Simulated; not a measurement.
# Hf2N (P-6m2): notebook

Runs on Hf2N. Level: PBE. Tasks: single point.

Everything below comes from runs of the program. Logs are shortened: lines on timing, memory, paths and dates and some standing lists are left out, and cuts for length are marked.

## 1. The cell of the first run

Symmetry: P-6m2, No. 187, hexagonal system. The conventional cell has a = 2.957 Å, b = 2.957 Å, c = 5.882 Å, α = 90.00°, β = 90.00°, γ = 120.00°. Hf (site symmetry 3m) has 3 N at 2.24 Å as nearest neighbours. Around N (site symmetry -6m2) lie 6 Hf at 2.24 Å.

The cell was built by a generator and needn't be a form met in nature.

## 2. Single point, PBE (strained by -4 %)

Contents of input.yaml:

```yaml
crystal:
  lattice:
    - [2.9569632, 0.0, 0.0]
    - [-1.4784768, 2.5608, 0.0]
    - [0.0, 0.0, 5.8821]
  atoms:
    - { symbol: Hf, position: [0.0, 0.0, 0.74743] }
    - { symbol: Hf, position: [0.0, 0.0, 0.25257] }
    - { symbol: "N", position: [0.66667, 0.33333, 0.5] }
hamiltonian:
  xc: pbe
  pseudopotentials: { kind: paw }
kpoints:
  mp_grid: { grid: [10, 10, 5] }
scf:
  occupations: { method: fermi_dirac, width: 0.05 }
output:
  forces: true
  stress: true
  eigenvalues: true
  write_density: true
  write_potential: true
  elf: true
  volumetric_format: npy
```

Potentials or basis: built-in PAW.

Launch:

```sh
$ dft run input.yaml --threads 2 --pin off --max-ram 5632MiB --backend cpu --events-out ev --progress --plain --runs-dir out
```

The program printed:

```text
Warning: the atoms were moved onto the symmetric positions of the space group found under crystal.symmetry.tolerance 1.0e-5 (fractional; no operation is sought that the atoms, as they stand in a round, miss by more than twice it, and no atom is moved by as much as it), and the run uses the moved positions. Before a round's move an operation carried an atom to 1.97e-5 Å from where it should land, the largest such distance. Atom 2 (counting from 0) moved farthest, by 1.71e-5 Å; the longest move in fractions of the cell, of whichever atom, is 0.47 of the tolerance, in 1 round. To run the atoms as typed, lower crystal.symmetry.tolerance until the operations that they miss are no longer found, or set crystal.symmetry.detect: false (a key that needs symmetry detection or time reversal refuses this as the deck is read). The positions used, in the order of the run's atom list: position: [-1.2335764327338003e-17, -2.467174041291282e-17, 0.74743]; position: [-1.2335764327338003e-17, -2.467174041291282e-17, 0.25257]; position: [0.6666666666666666, 0.3333333333333333, 0.5]; The lattice was moved too: crystal.lattice misses the space group found at crystal.symmetry.tolerance 1.0e-5 in a digit that the deck types, which is why this is a warning: making the lattice exact moves one of its numbers by a whole unit of that number's last typed decimal, or more. The operation that it misses by the most changes a squared length by the fraction 5.42e-6. The run uses the lattice that is a stretch of the typed one, with no rotation, onto the one that keeps every operation to a double's rounding (on a very oblique basis the stretch itself rounds by more); the deck's lattice vector that moved farthest moved by 4.11e-6 Å. To run the lattice as typed, set crystal.symmetry.tolerance under 1.67e-6, the least fraction by which an operation that the lattice misses changes a squared length (the same key also sets how far an atom may lie from its image, so lowering it can lose operations that the atoms keep only within it), or set crystal.symmetry.detect: false, as for the atoms. crystal.lattice made exact, in Å and degrees: [[2.9569601693436454, -2.771281292147226e-6, 0.0], [-1.4784776846718226, 2.560804010270979, 0.0], [0.0, 0.0, 5.8821]]. Pasted over the deck's crystal.lattice, beside positions in fractional coordinates, it runs the same cell (given as lengths and angles, that cell in the form's own orientation, a rigid turn of the misfit's size from the one run here, for which a checkpoint.post_process_only pass over this run's state can be refused: where this run relaxes nothing, give such a pass this deck's own crystal.lattice, as typed; behind a relaxation, as crystal.lattice, the state's own cell, identity.cell in its checkpoint.json), and a matrix so pasted ends this notice, except on a very skew basis of the lattice, where the rounding of the pasted numbers themselves can read as a misfit: the cell is then moved again, and that move is told again. The lattice as run is in this notice's lattice.as_run_ang field (Run.prep()["deck_notices"] in Python, the deck_notice line of an events file, deck_notices of dft run --dry-run=json, or deck_notices in record.json in the deck's checkpoint.write directory).
Warning: RAYON_NUM_THREADS=2 ignored (pool sized by the plan → 2); use --threads N
Engine: dft, aarch64-unknown-linux-gnu
Pseudopotentials: kind: paw
Pseudopotential: Hf, paw, valence charge 26, recommended cutoff 420 eV (normal), Hf.paw
Pseudopotential: N, paw, valence charge 5, recommended cutoff 420 eV (normal), N.paw
Functional definition: PBE
  parameter kappa = 0.804
  parameter beta = 0.06672455060314922
  exchange = pbe_x(kappa = kappa, mu = beta*pi^2/3)
  correlation = pbe_c(beta = beta)
Crystal: 3 atoms, lattice volume = 44.540 Å³
Basis set: ecut = 420 eV, 847 PW (Γ), exchange–correlation on 40×40×80 points (8 copies of the dense FFT grid, shifted against one another)
Bands: 35, of which v1, the nominal top of the filled ones, is band 29 counted from 1 (28 counted from 0)
Symmetry: 12 space group operations
Space group: P-6m2 (ITA 187), of the structure as read, at distance tolerance 3.5e-5 Å
k-points: 42 of 500 (time reversal used)
Non-local potential: Hf, projectors of the file, l = 0: 3, l = 1: 2, l = 2: 2, l = 3: 3
Non-local potential: N, projectors of the file, l = 0: 2, l = 1: 2, l = 2: 1
PAW form: soft (Blöchl's): semilocal exchange-correlation on the pseudo side does not see the compensation charge
PAW one-centre angular grid: Hf, 590 points (default); XC on 64 Gauss nodes
PAW one-centre angular grid: N, 110 points (default); XC on 64 Gauss nodes
Initial density: superposition of atomic densities (neutral atoms: chi_scale 0, normalization atom), corrected by the library's trained network
Initial wavefunctions: pseudopotential atomic-orbital guess
Functional: x = pbe(κ = 0.804, μ = 0.2195149727645171), c = pbe(β = 0.06672455060314922)
SCF iter   1: F=—  HF=-31828.326594 eV  |F-HF|=—  |Δ(HF+E_count)|=         —  Δρ=8.39e-3  dr2=2.82e-2  ethr=1.77e-3  ⟨swp⟩=5.9  Hψ=5026  notcnv=0  defer=1
preconditioner: auto → Kerker (q_TF=auto, 2.843 Å⁻¹)  [metal: Δε(μ)=0.034 eV  Ē_g=17.869 eV  σ=0.050 eV  W_gap=0.17  n_scr=22 (ndim 8)  ℏωp=40.5 eV  f_vac=0.000  D(μ)=2.28/eV (n_scr^D=22)]
SCF iter   2: F=—  HF=-31828.323263 eV  |F-HF|=—  |Δ(HF+E_count)|=   3.33e-3  Δρ=5.18e-3  dr2=1.22e-2  ethr=4.95e-5  ⟨swp⟩=2.0  Hψ=2078  notcnv=0  defer=13
SCF iter   3: F=—  HF=-31828.322120 eV  |F-HF|=—  |Δ(HF+E_count)|=   1.14e-3  Δρ=1.37e-3  dr2=7.85e-4  ethr=2.13e-5  ⟨swp⟩=2.1  Hψ=2478  notcnv=0  defer=13
SCF iter   4: F=—  HF=-31828.321070 eV  |F-HF|=—  |Δ(HF+E_count)|=   1.05e-3  Δρ=7.77e-4  dr2=1.98e-4  ethr=1.38e-6  ⟨swp⟩=2.2  Hψ=2638  notcnv=0  defer=13
SCF iter   5: F=—  HF=-31828.321059 eV  |F-HF|=—  |Δ(HF+E_count)|=   1.09e-5  Δρ=3.02e-4  dr2=4.76e-5  ethr=3.47e-7  ⟨swp⟩=2.1  Hψ=2470  notcnv=0  defer=13
SCF iter   6: F=—  HF=-31828.321029 eV  |F-HF|=—  |Δ(HF+E_count)|=   3.03e-5  Δρ=9.08e-5  dr2=4.93e-6  ethr=8.35e-8  ⟨swp⟩=2.0  Hψ=2277  notcnv=0  defer=17
SCF iter   7: F=—  HF=-31828.321028 eV  |F-HF|=—  |Δ(HF+E_count)|=   7.93e-7  Δρ=3.06e-5  dr2=9.25e-7  ethr=8.64e-9  ⟨swp⟩=2.5  Hψ=2643  notcnv=0  defer=17
SCF iter   8: F=—  HF=-31828.321028 eV  |F-HF|=—  |Δ(HF+E_count)|=   1.16e-7  Δρ=8.20e-6  dr2=1.28e-7  ethr=1.62e-9  ⟨swp⟩=2.1  Hψ=1837  notcnv=0  defer=17
SCF iter   9: F=-31828.321028 eV  HF=-31828.321028 eV  |F-HF|=3.14e-8  |Δ(HF+E_count)|=   4.43e-9  Δρ=3.11e-6  dr2=1.33e-8  ethr=1.75e-10  ⟨swp⟩=15.5  Hψ=12798  notcnv=0
SCF 1 converged in 9 iterations: F = -31828.321028 eV  dr2 = 1.33e-8
SCF converged after 9 iterations
Free energy (F): -31828.321028 eV
Harris-Foulkes:  -31828.321028 eV  (|F-HF|=3.14e-8)
Internal energy: -31828.301816 eV  (E = F + TS)
E sigma→0 (E₀):  -31828.311422 eV
Entropy (-TS):   -0.019212 eV (-6.404 meV/atom)
Fermi energy:    21.525742 eV
--- Per-component energies (eV) ---
  E_band       = 235.460088
  E_kinetic    = 989.115316
  E_local      = -10039.803658  (includes V_loc(G=0)·N_el)
  E_nonlocal   = -2441.708468
  E_hartree    = 4760.194557
  E_xc         = -664.037079
  E_vxc        = -614.047442  (∫ρ·V_xc dr)
  E_paw        = -13984.671825  (= ΣΔE_a)
  E_vpaw       = 2821.516106  (= ΣTr[D̂ρ^β])
  E_aug_tail   = 0.000094  (compensation charges beyond the density's cutoff)
  E_ewald      = -10447.390754
  E_smearing   = -0.019212  (= −TS)
  E_closure    = -0.000000  (closes the sum)
  Σ components = -31828.321028   (vs F -31828.321028, Δ=0.00e0)
--- Forces (eV/Å), atoms counted from 1 ---
  atom   1  Hf     0.00000000    -0.00000000     0.61008117
  atom   2  Hf     0.00000000    -0.00000000    -0.61008117
  atom   3  N      0.00000000    -0.00000000     0.00000000
  max |Σ_I F_I| component: 3.33e-16 eV/Å
--- Stress (GPa, compression-positive) ---
       20.541090       0.000000       0.000000
        0.000000      20.541090       0.000000
        0.000000       0.000000       6.601920
  P = ⅓ Tr σ = 15.8947 GPa (158.947 kbar)
--- Band table (eV; the first three rows and the last of 42) ---
  k-point 0: bands = ["-40.0115", "-39.9540", "-9.4221", "-8.4141", "-8.1781", "-8.1781", "-8.0939", "-8.0939", "6.1026", "10.0473", "10.0697", "10.1004", "10.1004", "10.1044", "10.1436", "10.1445", "10.1445", "10.1479", "10.1479", "10.2036", "10.2036", "10.2278", "10.2284", "14.9049", "17.2022", "18.6348", "18.6348", "19.6469", "23.2043", "23.5983", "23.5983", "24.0864", "24.0864", "27.1905", "27.1905"]
  k-point 1: bands = ["-40.0062", "-39.9594", "-9.3376", "-8.5127", "-8.1707", "-8.1707", "-8.1015", "-8.1015", "6.1502", "10.0453", "10.0724", "10.1030", "10.1030", "10.1061", "10.1371", "10.1419", "10.1419", "10.1526", "10.1526", "10.1981", "10.1981", "10.2279", "10.2283", "14.6044", "17.7212", "18.6545", "18.6545", "19.7069", "23.0770", "23.4700", "23.4700", "24.2559", "24.2559", "27.0874", "27.0874"]
  k-point 2: bands = ["-39.9928", "-39.9728", "-9.1236", "-8.7494", "-8.1524", "-8.1524", "-8.1199", "-8.1199", "6.2282", "10.0416", "10.0784", "10.1049", "10.1081", "10.1081", "10.1292", "10.1371", "10.1371", "10.1644", "10.1644", "10.1849", "10.1849", "10.2280", "10.2282", "14.2401", "18.6387", "18.6869", "18.6869", "19.6035", "23.0156", "23.3097", "23.3097", "24.5315", "24.5315", "25.9267", "26.7754"]
  k-point 41: bands = ["-39.8789", "-39.8603", "-9.1457", "-9.0648", "-8.8940", "-8.8324", "-8.8095", "-8.5176", "7.1278", "10.0959", "10.1022", "10.1046", "10.1254", "10.1346", "10.1387", "10.1458", "10.1499", "10.1559", "10.1593", "10.1769", "10.1855", "10.1874", "10.2663", "15.7263", "16.8697", "17.1556", "20.4341", "20.9347", "22.4888", "23.2358", "23.4128", "23.6393", "26.7514", "27.8275", "28.3101"]
```

Wall time 5.8 s (2 threads of Arm Neoverse V1, shared host); peak memory 0.33 GiB.

What came out:

```
Free energy            : -31828.3210 eV
Pressure               : 15.9 GPa
Largest force          : 0.610 eV/Å
Band gap on the k mesh : none (metal or under the smearing width)
```

Forces in eV/Å, atoms in the order of the input:
```
Hf   0.000  0.000  0.610
Hf   0.000  0.000 -0.610
N    0.000  0.000  0.000
```

Spin-orbit coupling is left out, which matters for the levels of Hf.

(Continued in part 2 of 2.)
